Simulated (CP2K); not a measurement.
**PM6 run of GaNH4 (SMILES [NH2][GaH2])**

What is the energy change on altering one bond length of GaNH4 at PM6? 

The results are computed with CP2K 2026.2.

2 further runs of the same task are left out: 2 set aside as unsound or not needed.

### 1 The system as given

The species is GaNH4 (6 atoms), meant as a singlet with charge 0. SMILES: `[NH2][GaH2]`. Geometry: a GFN2-xTB relaxation, a rough one for these elements and not checked as a minimum.

Bond lengths: N1–Ga2 1.801 Å, N1–H3 1.014 Å, N1–H4 1.014 Å, Ga2–H5 1.547 Å, Ga2–H6 1.547 Å. Angles: N1–Ga2–H5 119.2°, N1–Ga2–H6 119.1°, Ga2–N1–H3 125.9°, Ga2–N1–H4 125.7°, H5–Ga2–H6 121.8°, H3–N1–H4 108.4°.

### 2 Energy and gradient at PM6

The input, molecule.pdb:

```
HETATM    1 N    MOL A   1      -0.011  -0.953   0.045  1.00  0.00           N
HETATM    2 Ga   MOL A   1       0.009   0.846  -0.041  1.00  0.00          GA
HETATM    3 H    MOL A   1       0.262  -1.586  -0.698  1.00  0.00           H
HETATM    4 H    MOL A   1      -0.294  -1.504   0.848  1.00  0.00           H
HETATM    5 H    MOL A   1       0.469   1.533  -1.349  1.00  0.00           H
HETATM    6 H    MOL A   1      -0.434   1.663   1.196  1.00  0.00           H
END
```

The input, job.inp:

```
&GLOBAL
 PROJECT_NAME job
 RUN_TYPE ENERGY_FORCE
 PRINT_LEVEL MEDIUM
&END GLOBAL

&FORCE_EVAL
 METHOD QS
 &DFT
  CHARGE 0
  MULTIPLICITY 1
  &QS
   METHOD PM6
   EPS_DEFAULT 1.0E-10
   &SE
    &COULOMB
     CUTOFF [angstrom] 50
     RC_RANGE [angstrom] 0
    &END COULOMB
    &EXCHANGE
     CUTOFF [angstrom] 50
     RC_RANGE [angstrom] 0
    &END EXCHANGE
   &END SE
  &END QS
  &POISSON
   PERIODIC NONE
   POISSON_SOLVER ANALYTIC
  &END POISSON
  ! SCF settings
  &SCF
   SCF_GUESS ATOMIC
   EPS_SCF 1.0E-06
   MAX_SCF 40
   &OT ON
    MINIMIZER CG
    PRECONDITIONER FULL_ALL
   &END OT
   &OUTER_SCF
    EPS_SCF 1.0E-06
    MAX_SCF 10
   &END OUTER_SCF
  &END SCF
  &PRINT
   &MOMENTS
    PERIODIC F
    REFERENCE COM
    MAX_MOMENT 1
   &END MOMENTS
   &MO_CUBES
    NLUMO 5
    NHOMO -1
    WRITE_CUBE F
   &END MO_CUBES
   &HIRSHFELD OFF
   &END HIRSHFELD
  &END PRINT
 &END DFT
 ! atoms, cell and kinds
 &SUBSYS
  &CELL
   ABC [angstrom] 8.9 11.2 10.5
   PERIODIC NONE
  &END CELL
  &TOPOLOGY
   COORD_FILE_NAME molecule.pdb
   COORD_FILE_FORMAT PDB
   CONN_FILE_FORMAT OFF
   &CENTER_COORDINATES
   &END CENTER_COORDINATES
  &END TOPOLOGY
 &END SUBSYS
 &PRINT
  &FORCES ON
  &END FORCES
 &END PRINT
&END FORCE_EVAL
```

Launch:

```sh
$ OMP_NUM_THREADS=1 cp2k.psmp -i job.inp -o job.out
```

The program printed:

```text
CP2K| version string:                                       CP2K version 2026.2
[...]
 GLOBAL| Method name                                                        CP2K
[...]
 GLOBAL| Run type                                                   ENERGY_FORCE
[...]
                             - Atoms:                                          6
[...]
                             - Spherical basis functions:                     12
[...]
 Number of electrons:                                                         12
[...]
     1 OT CG       0.15E+00    0.0     0.65735088        -7.8357180494 -7.84E+00
[...]
    40 OT CG       0.11E+00    0.0     0.00000083       -10.7798695881 -3.86E-12
  *** SCF run converged in    40 steps ***
  Core-core repulsion energy [eV]:                            370.59347116161899
  Core Hamiltonian energy [eV]:                              -459.09612062255138
  Two-electron integral energy [eV]:                         -409.66503965053982
  Electronic energy [eV]:                                    -663.92864044782129
  Total energy [eV]:                                         -293.33516928620230
  Atomic reference energy [eV]:                               293.89947560366380
  Heat of formation [kcal/mol]:                                13.01321385669816
[...]
 SE_DIPOLE| Moment [Debye]          0.00870967       1.38050935      -0.07071392
 SE_DIPOLE| Derivative [a.u.]       0.00000000       0.00000000       0.00000000
 *** WARNING in qs_scf_post_se.F:140 :: Printing of MO cube files not ***
 *** implemented for Semi-Empirical method.                           ***
 ENERGY| Total FORCE_EVAL ( QS ) energy [hartree]            -10.779869588130735
 FORCES| Atomic forces [hartree/bohr]
 FORCES|   Atom     x               y               z               |f|
 FORCES|      1 -2.23265166E-04 -1.59141131E-02  1.10585898E-03   1.59540517E-02
 FORCES|      2  4.91673153E-04  3.59144000E-02 -1.76599366E-03   3.59611541E-02
 FORCES|      3 -2.27130164E-04  6.26030695E-03  2.04456555E-04   6.26776146E-03
 FORCES|      4  3.88255989E-04  6.24029351E-03 -1.10467067E-03   6.34919704E-03
 FORCES|      5 -6.14222764E-03 -1.54155925E-02  1.76112005E-02   2.41975585E-02
 FORCES|      6  5.71269383E-03 -1.70852949E-02 -1.60508517E-02   2.41282410E-02
 FORCES| Sum     4.16333634E-17  8.32667268E-17  1.66533454E-16
 FORCES| Total atomic force                                       1.90788039E-16
[...]
```

Wall time 0.63 s (1 thread of Arm Neoverse V1, shared host).

### 3 The distorted shape

The input, molecule.pdb:

```
HETATM    1 N    MOL A   1      -0.065  -0.826   0.193  1.00  0.00           N
HETATM    2 Ga   MOL A   1      -0.046   0.973   0.108  1.00  0.00          GA
HETATM    3 H    MOL A   1       0.262  -1.586  -0.698  1.00  0.00           H
HETATM    4 H    MOL A   1      -0.349  -1.377   0.996  1.00  0.00           H
HETATM    5 H    MOL A   1       0.414   1.660  -1.201  1.00  0.00           H
HETATM    6 H    MOL A   1      -0.488   1.790   1.345  1.00  0.00           H
END
```

The input, calc.inp:

```
&FORCE_EVAL
 METHOD Quickstep
 &DFT
  # Quickstep
  &QS
   METHOD PM6
   EPS_DEFAULT 1.0E-10
   &SE
    &COULOMB
     CUTOFF [angstrom] 50
     RC_RANGE [angstrom] 0
    &END COULOMB
    &EXCHANGE
     CUTOFF [angstrom] 50
     RC_RANGE [angstrom] 0
    &END EXCHANGE
   &END SE
  &END QS
  &POISSON
   PERIODIC NONE
   POISSON_SOLVER ANALYTIC
  &END POISSON
  &SCF
   SCF_GUESS ATOMIC
   EPS_SCF 1.0E-06
   MAX_SCF 40
   &OT
    MINIMIZER CG
    PRECONDITIONER FULL_ALL
   &END OT
   &OUTER_SCF
    EPS_SCF 1.0E-06
    MAX_SCF 10
   &END OUTER_SCF
  &END SCF
  # extra output
  &PRINT
   &MOMENTS
    PERIODIC F
    REFERENCE COM
    MAX_MOMENT 1
   &END MOMENTS
   &MO_CUBES
    NLUMO 5
    NHOMO -1
    WRITE_CUBE F
   &END MO_CUBES
   &HIRSHFELD OFF
   &END HIRSHFELD
  &END PRINT
 &END DFT
 # structure
 &SUBSYS
  &CELL
   ABC 8.9 11.4 10.5
   PERIODIC NONE
  &END CELL
  &TOPOLOGY
   COORD_FILE_NAME molecule.pdb
   COORD_FILE_FORMAT PDB
   CONN_FILE_FORMAT OFF
   &CENTER_COORDINATES
   &END CENTER_COORDINATES
  &END TOPOLOGY
 &END SUBSYS
 &PRINT
  &FORCES ON
  &END FORCES
 &END PRINT
&END FORCE_EVAL

&GLOBAL
 PROJECT_NAME calc
 RUN_TYPE ENERGY_FORCE
 PRINT_LEVEL MEDIUM
&END GLOBAL
```

Launch:

```sh
$ OMP_NUM_THREADS=1 cp2k.psmp calc.inp > calc.out
```

The program printed:

```text
CP2K| version string:                                       CP2K version 2026.2
[...]
 GLOBAL| Method name                                                        CP2K
[...]
 GLOBAL| Run type                                                   ENERGY_FORCE
[...]
                             - Atoms:                                          6
[...]
                             - Spherical basis functions:                     12
[...]
 Number of electrons:                                                         12
[...]
     1 OT CG       0.15E+00    0.0     0.62721852        -7.9093110213 -7.91E+00
[...]
    38 OT CG       0.10E+00    0.0     0.00000071       -10.7611801184 -4.67E-12
  *** SCF run converged in    38 steps ***
  Core-core repulsion energy [eV]:                            361.88170054535834
  Core Hamiltonian energy [eV]:                              -457.84411050716182
  Two-electron integral energy [eV]:                         -393.72838597858856
  Electronic energy [eV]:                                    -654.70830349645610
  Total energy [eV]:                                         -292.82660295109775
  Atomic reference energy [eV]:                               293.89947560366380
  Heat of formation [kcal/mol]:                                24.74103308226328
[...]
 SE_DIPOLE| Moment [Debye]         -0.07156169       1.64686953       0.15351663
 SE_DIPOLE| Derivative [a.u.]       0.00000000       0.00000000       0.00000000
 *** WARNING in qs_scf_post_se.F:140 :: Printing of MO cube files not ***
 *** implemented for Semi-Empirical method.                           ***
 ENERGY| Total FORCE_EVAL ( QS ) energy [hartree]            -10.761180118392941
 FORCES| Atomic forces [hartree/bohr]
 FORCES|   Atom     x               y               z               |f|
 FORCES|      1  1.93076027E-02 -5.75837727E-02 -5.23011974E-02   8.01504189E-02
 FORCES|      2  1.45547705E-03  2.98541478E-02 -4.26867512E-03   3.01928823E-02
 FORCES|      3 -2.20831371E-02  5.59726507E-02  5.98399628E-02   8.48612026E-02
 FORCES|      4  1.95564357E-03  4.46705331E-03 -5.35378441E-03   7.24169280E-03
 FORCES|      5 -6.26693595E-03 -1.54791480E-02  1.79831513E-02   2.45412355E-02
 FORCES|      6  5.63134979E-03 -1.72309311E-02 -1.58994571E-02   2.41124412E-02
 FORCES| Sum     3.12250226E-17 -2.77555756E-17 -6.93889390E-18
 FORCES| Total atomic force                                       4.23499972E-17
[...]
```

It took 0.73 s on 1 thread of Arm Neoverse V1, shared host.

### 4 Results

At PM6:

| quantity | value |
| --- | --- |
| first shape: total energy | -10.77987 Eh |
| first shape: dipole moment | 1.38 D |
| first shape: heat of formation at this unrelaxed shape | 13.0 kcal/mol |
| first shape: largest force on an atom | 1.849 eV/Å |
| distorted shape: total energy | -10.76118 Eh |
| distorted shape: dipole moment | 1.66 D |
| distorted shape: heat of formation at this unrelaxed shape | 24.7 kcal/mol |
| distorted shape: largest force on an atom | 4.364 eV/Å |
| energy change with the N1–H3 bond stretched from 1.014 to 1.216 Å | 0.509 eV |

What this shows: With the N1–H3 bond stretched from 1.014 to 1.216 Å the energy rises by 0.51 eV (11.7 kcal/mol). The first shape isn't relaxed at this level, so the change isn't measured from a minimum. The largest force (first shape) is 1.85 eV/Å: the shape isn't a stationary point for this species at this level.
